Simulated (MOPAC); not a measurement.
# C2H4BFO (SMILES C=COBF) at PM6-DH2 (COSMO toluene)

What is the vertical ionisation energy of C2H4BFO at PM6-DH2 (COSMO toluene)? 

Program for the calculation: MOPAC 23.2.5.

7 further runs of the same task are left out: 2 that didn't finish, 5 set aside as unsound or not needed.

## 1. Starting point

C2H4BFO: 9 atoms, total charge 0, spin state singlet. As SMILES, `C=COBF`. The shape is that of a GFN2-xTB optimisation. This is one conformer, not always the lowest.

Bond lengths: C1–C2 1.321 Å, C2–O3 1.360 Å, O3–B4 1.330 Å, B4–F5 1.324 Å, C1–H6 1.075 Å, C1–H7 1.073 Å, C2–H8 1.086 Å, B4–H9 1.178 Å. Angles: C1–C2–O3 121.6°, C2–O3–B4 125.4°, O3–B4–F5 115.6°, C1–C2–H8 122.8°, O3–C2–H8 115.6°, C2–C1–H6 121.1°, C2–C1–H7 120.8°, O3–B4–H9 126.2°, F5–B4–H9 118.2°, H6–C1–H7 118.0°.

## 2. Energy and gradient at PM6-DH2 (COSMO toluene)

Input file mol.xyz:

```xyz
9

C      1.749570     0.018780    -0.362610
C      0.563490    -0.200440     0.177010
O     -0.571300     0.326970    -0.356030
B     -1.799360     0.158040     0.125970
F     -2.767000     0.762370    -0.546710
H      1.855740     0.624090    -1.244920
H      2.636400    -0.406380     0.066600
H      0.424810    -0.811510     1.063620
H     -2.092350    -0.471920     1.077080
```

Input file calc.py:

```python
from ase.calculators.mopac import MOPAC
from ase.io import read

atoms = read("mol.xyz")
calc = MOPAC(label="job", method="PM6-DH2", task="1SCF GRADIENTS BONDS EPS=2.37 AUX(PRECISION=6) THREADS=1", charge=0)
atoms.calc = calc
energy = atoms.get_potential_energy()
print(f"heat of formation: {energy:.6f} eV")
```

Started as:

```bash
$ export ASE_MOPAC_COMMAND="mopac PREFIX.mop > /dev/null 2>&1"
$ python calc.py
```

Log:

```text
heat of formation: -5.889877 eV
```

The calculator wrote job.mop:

```
PM6-DH2 1SCF GRADIENTS BONDS EPS=2.37 AUX(PRECISION=6) THREADS=1 DISP RELSCF=0.0001 
Title: ASE calculation

 C  1.74957 1 0.01878 1 -0.36261 1
 C  0.56349 1 -0.20044 1 0.17701 1
 O  -0.5713 1 0.32697 1 -0.35603 1
 B  -1.79936 1 0.15804 1 0.12597 1
 F  -2.767 1 0.76237 1 -0.54671 1
 H  1.85574 1 0.62409 1 -1.24492 1
 H  2.6364 1 -0.40638 1 0.0666 1
 H  0.42481 1 -0.81151 1 1.06362 1
 H  -2.09235 1 -0.47192 1 1.07708 1
```

Wall time 0.88 s (1 thread of Arm Neoverse N1, shared host).

## 3. The doublet cation

mol.xyz is that of step 2.

Input file job.py:

```python
from ase.calculators.mopac import MOPAC
from ase.io import read

mol = read("mol.xyz")
calc = MOPAC(label="job", method="PM6-DH2", task="1SCF GRADIENTS OPEN(1,1) RHF EPS=2.37 BONDS THREADS=1 AUX(PRECISION=6) DOUBLET", charge=1)
mol.calc = calc
e = mol.get_potential_energy()
print(f"heat of formation: {e:.6f} eV")
print("dipole (e A):", mol.get_dipole_moment().round(4))
print("heat of formation (kcal/mol): %.4f" % (calc.get_final_heat_of_formation() / 0.0433641153))
```

Started as:

```bash
$ export ASE_MOPAC_COMMAND="mopac PREFIX.mop > /dev/null 2>&1"
$ python job.py
```

Log:

```text
heat of formation: 2.884007 eV
dipole (e A): [ 1.6818 -0.5353  0.4358]
heat of formation (kcal/mol): 66.5068
```

The calculator wrote job.mop:

```
PM6-DH2 1SCF GRADIENTS OPEN(1,1) RHF EPS=2.37 BONDS THREADS=1 AUX(PRECISION=6) DOUBLET DISP RELSCF=0.0001 CHARGE=1 
Title: ASE calculation

 C  1.74957 1 0.01878 1 -0.36261 1
 C  0.56349 1 -0.20044 1 0.17701 1
 O  -0.5713 1 0.32697 1 -0.35603 1
 B  -1.79936 1 0.15804 1 0.12597 1
 F  -2.767 1 0.76237 1 -0.54671 1
 H  1.85574 1 0.62409 1 -1.24492 1
 H  2.6364 1 -0.40638 1 0.0666 1
 H  0.42481 1 -0.81151 1 1.06362 1
 H  -2.09235 1 -0.47192 1 1.07708 1
```

Run time: 0.88 s. Hardware: 1 thread of Arm Neoverse N1, shared host.

## 4. Outcome

At PM6-DH2 (COSMO toluene):

```
                                                  quantity            value
                             singlet C2H4BFO: total energy     -41.13105 Eh
                            singlet C2H4BFO: dipole moment           2.99 D
                              singlet C2H4BFO: HOMO energy        -10.45 eV
                              singlet C2H4BFO: LUMO energy          0.36 eV
                            singlet C2H4BFO: HOMO–LUMO gap         10.80 eV
                        singlet C2H4BFO: dispersion energy     -1.80 kJ/mol
singlet C2H4BFO: heat of formation at this unrelaxed shape  -135.8 kcal/mol
                 singlet C2H4BFO: largest force on an atom       2.426 eV/Å
                              doublet cation: total energy     -40.80862 Eh
                         doublet cation: dispersion energy     -1.80 kJ/mol
 doublet cation: heat of formation at this unrelaxed shape    66.5 kcal/mol
                  doublet cation: largest force on an atom       8.769 eV/Å
        vertical ionisation energy (to the doublet cation)         8.774 eV
```

Removing an electron at fixed nuclei costs 8.77 eV (202 kcal/mol). The largest force (singlet C2H4BFO) is 2.43 eV/Å: the shape isn't a stationary point for this species at this level. The continuum is in equilibrium with both charges, so this lies below a true vertical value in solution, where the slow polarisation stays frozen.
